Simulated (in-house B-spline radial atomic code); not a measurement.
# No⁴⁺: excited configurations

How much energy does it take to promote electrons of No⁴⁺ to other shells? Each configuration is solved by itself and compared with the reference.

The numbers are computed with in-house B-spline radial atomic code version 1 (scalar-relativistic (spin-free one-electron X2C) PBEsol, spin-polarised, spherical fractional occupations, Fermi nucleus, basis-set limit), except any that are marked as measured or tabulated.

### Step 1. The atom as given

- element: nobelium (Z = 102)
- charge: +4
- electrons: 98
- configuration: [Rn] 5f12
- Hamiltonian: scalar-relativistic (X2C)
- nucleus: Fermi, rms radius 5.899 fm

Outer shells as boxes (Hund's rule):

[Rn] 5f12
```
[Rn] core
5f [↑↓][↑↓][↑↓][↑↓][↑↓][↑ ][↑ ]
```

Where spins are not typed, each open shell is filled with up spins first.

The run's settings:

```ini
Z = 102
electrons = 98.0
configuration = [Rn] 5f12
hamiltonian = x2c
method = pbesol
spin_polarised = True
nucleus = fermi
rms_radius = 5.8989240695087215
mass_number = 259
atomic_mass = 259.100998364
speed_of_light = 137.035999084
```

This reference run was done before. Its total energy is -36588.026222 hartree, and its levels are (the highest eight at most):

| orbital | occupation | energy (eV) | <r> (bohr) |
| --- | --- | --- | --- |
| 5d up | 5 | -196.46 | 0.7141 |
| 5d down | 5 | -195.13 | 0.7138 |
| 6s up | 1 | -110.37 | 1.180 |
| 6s down | 1 | -109.31 | 1.183 |
| 6p up | 3 | -70.444 | 1.451 |
| 6p down | 3 | -69.704 | 1.458 |
| 5f up | 7 | -54.327 | 0.9735 |
| 5f down | 5 | -53.069 | 0.9783 |

### Step 2. Configuration 1s2 2s2 2p6 3s2 3p6 3d10 4s2 4p6 4d10 4f14 5s2 5p6 5d5,4 5f6,6 6s2 6p6 7f1,0

In configurations, two counts after a shell (as in p1,2) give the electrons with spin up and with spin down.

Changes to the settings of step 1:

```diff
@@ -2,3 +2,3 @@
 electrons = 98.0
-configuration = [Rn] 5f12
+configuration = 1s2 2s2 2p6 3s2 3p6 3d10 4s2 4p6 4d10 4f14 5s2 5p6 5d5,4 5f6,6 6s2 6p6 7f1,0
 hamiltonian = x2c
```

From the run's result record (rounded, not every field):

```text
{
  "status": "converged",
  "scf [iteration, energy, orbital gradient]": [
    [1, -36556.8152887, 2.24],
    [2, -36568.5081161, 0.74],
    [3, -36580.4586334, 0.154],
    [4, -36580.8882956, 0.0521],
    [5, -36580.9338501, 0.0278],
    [6, -36580.9407203, 0.00161],
    [7, -36580.9407327, 0.000199],
    [8, -36580.9407331, 8.27e-05],
    [9, -36580.9407333, 7.06e-06],
    [10, -36580.9407333, 5.42e-07]
  ],
  "energy [hartree]": {"total": -36580.9407334, "kinetic": 47849.4832821, "nuclear": -97121.5652724, "coulomb": 13273.2601849, "xc": -582.118927949},
  "orbitals [hartree, bohr; first row names the columns]": [
    ["name", "occ", "eps", "<r>"],
    ["1s up", 1.0, -5481.6062, 0.010612],
    ["1s down", 1.0, -5481.6059, 0.010612],
    ["2s up", 1.0, -1069.343, 0.047559],
    ["2s down", 1.0, -1069.3325, 0.047559],
    ["2p up", 3.0, -862.26082, 0.045884],
    ["2p down", 3.0, -862.25147, 0.045883],
    ["3s up", 1.0, -280.41308, 0.12531],
    ["3s down", 1.0, -280.40745, 0.12531],
    ["3p up", 3.0, -224.00805, 0.13133],
    ["3p down", 3.0, -224.0021, 0.13132],
    ["3d up", 5.0, -178.44315, 0.12149],
    ["3d down", 5.0, -178.43445, 0.12149],
    ["4s up", 1.0, -77.28872, 0.27012],
    ["4s down", 1.0, -77.278811, 0.27013],
    ["4p up", 3.0, -58.820637, 0.294],
    ["4p down", 3.0, -58.811472, 0.29399],
    ["4d up", 5.0, -41.690688, 0.3057],
    ["4d down", 5.0, -41.680098, 0.30568],
    ["4f up", 7.0, -25.231625, 0.29477],
    ["4f down", 7.0, -25.220686, 0.29472],
    ["5s up", 1.0, -19.766359, 0.54533],
    ["5s down", 1.0, -19.731294, 0.54519],
    ["5p up", 3.0, -13.73185, 0.61562],
    ["5p down", 3.0, -13.693477, 0.61564],
    ["5d up", 5.0, -7.8158218, 0.70954],
    ["5d down", 4.0, -7.7791768, 0.71007],
    ["5f up", 6.0, -2.5178323, 0.93861],
    ["5f down", 6.0, -2.4914458, 0.94221],
    ["6s up", 1.0, -4.5096039, 1.1623],
    ["6s down", 1.0, -4.4976293, 1.1637],
    ["6p up", 3.0, -2.9817426, 1.4125],
    ["6p down", 3.0, -2.9738674, 1.4132],
    ["7f up", 1.0, -0.46758224, 6.1789]
  ],
  "sum_r [bohr^k]": {"-1": 1017.025, "1": 51.5719, "2": 83.93818},
  "energy_minus_base [hartree]": 7.08548908
}
```

It took 0.16 s on 1 thread, shared host.

energy_minus_base is the energy less that of the reference run.

### Step 3. Run with 1s2 2s2 2p6 3s2 3p6 3d10 4s2 4p6 4d10 4f6,7 5s2 5p6 5d10 5f6,6 6s2 6p6 6f0,1

The run's settings:

```ini
Z = 102
electrons = 98.0
configuration = 1s2 2s2 2p6 3s2 3p6 3d10 4s2 4p6 4d10 4f6,7 5s2 5p6 5d10 5f6,6 6s2 6p6 6f0,1
hamiltonian = x2c
method = pbesol
spin_polarised = True
nucleus = fermi
rms_radius = 5.8989240695087215
mass_number = 259
atomic_mass = 259.100998364
speed_of_light = 137.035999084
```

Main fields:

```text
{
  "status": "converged",
  "scf [iteration, energy, orbital gradient]": [
    [1, -36538.6870878, 2.24],
    [2, -36547.9380002, 0.795],
    [3, -36563.0063428, 0.141],
    [4, -36563.4132801, 0.0471],
    [5, -36563.455698, 0.026],
    [6, -36563.4622583, 0.00206],
    [7, -36563.4622753, 0.000654],
    [8, -36563.4622872, 0.00015],
    [9, -36563.4622876, 8.5e-06],
    [10, -36563.4622876, 4.92e-07]
  ],
  "energy [hartree]": {"total": -36563.4622876, "kinetic": 47835.9756576, "nuclear": -97048.3179905, "coulomb": 13229.782315, "xc": -580.902269697},
  "orbitals [hartree, bohr; first row names the columns]": [
    ["name", "occ", "eps", "<r>"],
    ["1s up", 1.0, -5482.3421, 0.010612],
    ["1s down", 1.0, -5482.342, 0.010612],
    ["2s up", 1.0, -1070.1522, 0.047561],
    ["2s down", 1.0, -1070.1547, 0.047561],
    ["2p up", 3.0, -863.06596, 0.045887],
    ["2p down", 3.0, -863.06838, 0.045887],
    ["3s up", 1.0, -281.3323, 0.1253],
    ["3s down", 1.0, -281.38179, 0.12531],
    ["3p up", 3.0, -224.92069, 0.13131],
    ["3p down", 3.0, -224.97463, 0.13132],
    ["3d up", 5.0, -179.35624, 0.12148],
    ["3d down", 5.0, -179.39978, 0.12149],
    ["4s up", 1.0, -77.936148, 0.26957],
    ["4s down", 1.0, -78.010159, 0.26953],
    ["4p up", 3.0, -59.40273, 0.29313],
    ["4p down", 3.0, -59.47091, 0.29307],
    ["4d up", 5.0, -42.242005, 0.30435],
    ["4d down", 5.0, -42.307872, 0.30425],
    ["4f up", 6.0, -25.837622, 0.29254],
    ["4f down", 7.0, -25.912595, 0.29237],
    ["5s up", 1.0, -19.836007, 0.54224],
    ["5s down", 1.0, -19.858599, 0.54196],
    ["5p up", 3.0, -13.736368, 0.61172],
    ["5p down", 3.0, -13.752424, 0.61139],
    ["5d up", 5.0, -7.7699016, 0.70401],
    ["5d down", 5.0, -7.7814956, 0.70352],
    ["5f up", 6.0, -2.4253487, 0.92727],
    ["5f down", 6.0, -2.4331004, 0.92665],
    ["6s up", 1.0, -4.3974948, 1.1595],
    ["6s down", 1.0, -4.402533, 1.1596],
    ["6p up", 3.0, -2.8686268, 1.4099],
    ["6p down", 3.0, -2.8751302, 1.4123],
    ["6f down", 1.0, -0.69879755, 3.532]
  ],
  "sum_r [bohr^k]": {"-1": 1016.311, "1": 49.01995, "2": 54.73188},
  "energy_minus_base [hartree]": 24.5639348
}
```

It took 0.15 s on 1 thread, shared host.

### Step 4. 1s2 2s2 2p6 3s2 3p6 3d10 4s2 4p6 4d10 4f14 5s2 5p6 5d10 5f7,4 6s2 6p6 7d0,1

The run's settings:

```ini
Z = 102
electrons = 98.0
configuration = 1s2 2s2 2p6 3s2 3p6 3d10 4s2 4p6 4d10 4f14 5s2 5p6 5d10 5f7,4 6s2 6p6 7d0,1
hamiltonian = x2c
method = pbesol
spin_polarised = True
nucleus = fermi
rms_radius = 5.8989240695087215
mass_number = 259
atomic_mass = 259.100998364
speed_of_light = 137.035999084
```

Main fields:

```text
{
  "status": "converged",
  "scf [iteration, energy, orbital gradient]": [
    [1, -36565.3174003, 2.24],
    [2, -36576.1145043, 0.682],
    [3, -36586.1402142, 0.143],
    [4, -36586.5164364, 0.0496],
    [5, -36586.5568913, 0.0249],
    [6, -36586.5628915, 0.00163],
    [7, -36586.5629108, 0.000343],
    [8, -36586.5629122, 0.000182],
    [9, -36586.5629132, 9.87e-06],
    [10, -36586.5629132, 6.63e-07]
  ],
  "energy [hartree]": {"total": -36586.5629132, "kinetic": 47855.382572, "nuclear": -97151.0498033, "coulomb": 13291.5929392, "xc": -582.488620999},
  "orbitals [hartree, bohr; first row names the columns]": [
    ["name", "occ", "eps", "<r>"],
    ["1s up", 1.0, -5481.3127, 0.010612],
    ["1s down", 1.0, -5481.3128, 0.010612],
    ["2s up", 1.0, -1069.057, 0.04756],
    ["2s down", 1.0, -1069.0564, 0.047559],
    ["2p up", 3.0, -861.97388, 0.045885],
    ["2p down", 3.0, -861.9732, 0.045885],
    ["3s up", 1.0, -280.19819, 0.12532],
    ["3s down", 1.0, -280.17901, 0.12531],
    ["3p up", 3.0, -223.7947, 0.13133],
    ["3p down", 3.0, -223.77439, 0.13133],
    ["3d up", 5.0, -178.22134, 0.1215],
    ["3d down", 5.0, -178.20491, 0.1215],
    ["4s up", 1.0, -77.081095, 0.27014],
    ["4s down", 1.0, -77.068566, 0.27015],
    ["4p up", 3.0, -58.613838, 0.29403],
    ["4p down", 3.0, -58.602918, 0.29403],
    ["4d up", 5.0, -41.484469, 0.30576],
    ["4d down", 5.0, -41.47231, 0.30573],
    ["4f up", 7.0, -25.032923, 0.29484],
    ["4f down", 7.0, -25.014317, 0.2948],
    ["5s up", 1.0, -19.602241, 0.54599],
    ["5s down", 1.0, -19.547272, 0.5455],
    ["5p up", 3.0, -13.584394, 0.61679],
    ["5p down", 3.0, -13.516961, 0.61622],
    ["5d up", 5.0, -7.6882213, 0.71191],
    ["5d down", 5.0, -7.6126311, 0.71156],
    ["5f up", 7.0, -2.4203072, 0.94651],
    ["5f down", 4.0, -2.3490627, 0.95262],
    ["6s up", 1.0, -4.4355676, 1.1647],
    ["6s down", 1.0, -4.3784596, 1.1695],
    ["6p up", 3.0, -2.9129306, 1.4146],
    ["6p down", 3.0, -2.8743134, 1.4228],
    ["7d down", 1.0, -0.74039853, 4.2148]
  ],
  "sum_r [bohr^k]": {"-1": 1017.313, "1": 49.54003, "2": 60.45169},
  "energy_minus_base [hartree]": 1.46330927
}
```

Wall time 0.18 s (1 thread, shared host).

### Step 5. Configuration 1s2 2s2 2p6 3s2 3p6 3d10 4s2 4p6 4d10 4f6,7 5s2 5p6 5d10 5f5,7 6s2 6p6 7f1,0

The run's settings:

```ini
Z = 102
electrons = 98.0
configuration = 1s2 2s2 2p6 3s2 3p6 3d10 4s2 4p6 4d10 4f6,7 5s2 5p6 5d10 5f5,7 6s2 6p6 7f1,0
hamiltonian = x2c
method = pbesol
spin_polarised = True
nucleus = fermi
rms_radius = 5.8989240695087215
mass_number = 259
atomic_mass = 259.100998364
speed_of_light = 137.035999084
```

Main fields:

```text
{
  "status": "converged",
  "scf [iteration, energy, orbital gradient]": [
    [1, -36537.6871525, 2.24],
    [2, -36548.4399941, 0.797],
    [3, -36562.7446393, 0.158],
    [4, -36563.1628513, 0.0548],
    [5, -36563.210099, 0.0242],
    [6, -36563.2165337, 0.00176],
    [7, -36563.216544, 0.000402],
    [8, -36563.216546, 0.000232],
    [9, -36563.2165474, 1.5e-05],
    [10, -36563.2165474, 2.16e-06],
    [11, -36563.2165474, 8.19e-07]
  ],
  "energy [hartree]": {"total": -36563.2165474, "kinetic": 47835.7523968, "nuclear": -97037.0059516, "coulomb": 13218.9122668, "xc": -580.875259357},
  "orbitals [hartree, bohr; first row names the columns]": [
    ["name", "occ", "eps", "<r>"],
    ["1s up", 1.0, -5482.453, 0.010612],
    ["1s down", 1.0, -5482.4531, 0.010612],
    ["2s up", 1.0, -1070.2632, 0.047561],
    ["2s down", 1.0, -1070.2664, 0.047561],
    ["2p up", 3.0, -863.17692, 0.045887],
    ["2p down", 3.0, -863.18005, 0.045887],
    ["3s up", 1.0, -281.43721, 0.1253],
    ["3s down", 1.0, -281.49999, 0.12531],
    ["3p up", 3.0, -225.02521, 0.13131],
    ["3p down", 3.0, -225.0932, 0.13132],
    ["3d up", 5.0, -179.46208, 0.12147],
    ["3d down", 5.0, -179.51707, 0.1215],
    ["4s up", 1.0, -78.043313, 0.26957],
    ["4s down", 1.0, -78.126, 0.26953],
    ["4p up", 3.0, -59.510419, 0.29313],
    ["4p down", 3.0, -59.586228, 0.29308],
    ["4d up", 5.0, -42.349237, 0.30434],
    ["4d down", 5.0, -42.42363, 0.30426],
    ["4f up", 6.0, -25.942657, 0.29253],
    ["4f down", 7.0, -26.030543, 0.29238],
    ["5s up", 1.0, -19.928508, 0.54208],
    ["5s down", 1.0, -19.988524, 0.54211],
    ["5p up", 3.0, -13.824861, 0.61154],
    ["5p down", 3.0, -13.886117, 0.61156],
    ["5d up", 5.0, -7.8558112, 0.7039],
    ["5d down", 5.0, -7.917551, 0.70361],
    ["5f up", 5.0, -2.5127768, 0.9293],
    ["5f down", 7.0, -2.567257, 0.92382],
    ["6s up", 1.0, -4.4900033, 1.1614],
    ["6s down", 1.0, -4.5317191, 1.1573],
    ["6p up", 3.0, -2.9683147, 1.4129],
    ["6p down", 3.0, -2.9949103, 1.4051],
    ["7f up", 1.0, -0.46774636, 6.1808]
  ],
  "sum_r [bohr^k]": {"-1": 1016.201, "1": 51.64562, "2": 83.78252},
  "energy_minus_base [hartree]": 24.8096751
}
```

It took 0.26 s on 1 thread, shared host.

### Step 6. 1s2 2s2 2p6 3s2 3p6 3d10 4s2 4p6 4d10 4f14 5s2 5p6 5d10 5f6,6 6s2 6p6

The run's settings:

```ini
Z = 102
electrons = 98.0
configuration = 1s2 2s2 2p6 3s2 3p6 3d10 4s2 4p6 4d10 4f14 5s2 5p6 5d10 5f6,6 6s2 6p6
hamiltonian = x2c
method = pbesol
spin_polarised = True
nucleus = fermi
rms_radius = 5.8989240695087215
mass_number = 259
atomic_mass = 259.100998364
speed_of_light = 137.035999084
```

Main fields:

```text
{
  "status": "converged",
  "scf [iteration, energy, orbital gradient]": [
    [1, -36568.1751887, 2.24],
    [2, -36576.3119093, 0.699],
    [3, -36587.5859363, 0.15],
    [4, -36587.9591521, 0.0447],
    [5, -36587.9960117, 0.0252],
    [6, -36588.0030337, 0.00237],
    [7, -36588.0030404, 0.00157],
    [8, -36588.0031131, 0.00025],
    [9, -36588.0031148, 6.02e-06],
    [10, -36588.0031148, 1.09e-07]
  ],
  "energy [hartree]": {"total": -36588.0031148, "kinetic": 47855.981663, "nuclear": -97197.341126, "coulomb": 13336.5015099, "xc": -583.145161722},
  "orbitals [hartree, bohr; up spins, the down spins are equal]": [
    ["name", "occ", "eps", "<r>"],
    ["1s up", 1.0, -5480.8542, 0.010612],
    ["2s up", 1.0, -1068.5841, 0.047559],
    ["2p up", 3.0, -861.50155, 0.045884],
    ["3s up", 1.0, -279.70102, 0.12531],
    ["3p up", 3.0, -223.29698, 0.13133],
    ["3d up", 5.0, -177.72587, 0.1215],
    ["4s up", 1.0, -76.591173, 0.27015],
    ["4p up", 3.0, -58.125637, 0.29404],
    ["4d up", 5.0, -40.995889, 0.30576],
    ["4f up", 7.0, -24.539253, 0.29486],
    ["5s up", 1.0, -19.100928, 0.54601],
    ["5p up", 3.0, -13.083815, 0.61718],
    ["5d up", 5.0, -7.1966663, 0.71395],
    ["5f up", 6.0, -1.9744368, 0.97574],
    ["6s up", 1.0, -4.0375104, 1.1815],
    ["6p up", 3.0, -2.5757346, 1.4542]
  ],
  "sum_r [bohr^k]": {"-1": 1017.766, "1": 46.86726, "2": 43.56207},
  "energy_minus_base [hartree]": 0.0231076362
}
```

Run time: 0.22 s. Hardware: 1 thread, shared host.

### Step 7. Energies above the reference

| net move | configuration | 2|M_S|+1 | energy above the reference (eV) | largest <r> (bohr) |
| --- | --- | --- | --- | --- |
| same shells, spins typed | 1s2 2s2 2p6 3s2 3p6 3d10 4s2 4p6 4d10 4f14 5s2 5p6 5d10 5f6,6 6s2 6p6 | 1 | 0.629 | 1.45 |
| 5f → 7d, spins typed | 1s2 2s2 2p6 3s2 3p6 3d10 4s2 4p6 4d10 4f14 5s2 5p6 5d10 5f7,4 6s2 6p6 7d0,1 | 3 | 39.819 | 4.21 |
| 5d → 7f, spins typed | 1s2 2s2 2p6 3s2 3p6 3d10 4s2 4p6 4d10 4f14 5s2 5p6 5d5,4 5f6,6 6s2 6p6 7f1,0 | 3 | 192.81 | 6.18 |
| 4f → 6f, spins typed | 1s2 2s2 2p6 3s2 3p6 3d10 4s2 4p6 4d10 4f6,7 5s2 5p6 5d10 5f6,6 6s2 6p6 6f0,1 | 3 | 668.42 | 3.53 |
| 4f → 7f, spins typed | 1s2 2s2 2p6 3s2 3p6 3d10 4s2 4p6 4d10 4f6,7 5s2 5p6 5d10 5f5,7 6s2 6p6 7f1,0 | 3 | 675.11 | 6.18 |

**Reading.** The lowest of them is same shells, spins typed at 0.629 eV and the highest 4f → 7f, spins typed at 675.11 eV. 3 of them lie more than 60 % above minus the reference's highest level (53.069 eV), in the range where a state can decay by emitting an electron. The reference has 2|M_S|+1 = 3; 1 of the configurations differ from it in spin. These are spherical averages at the typed spins, not spectroscopic levels.
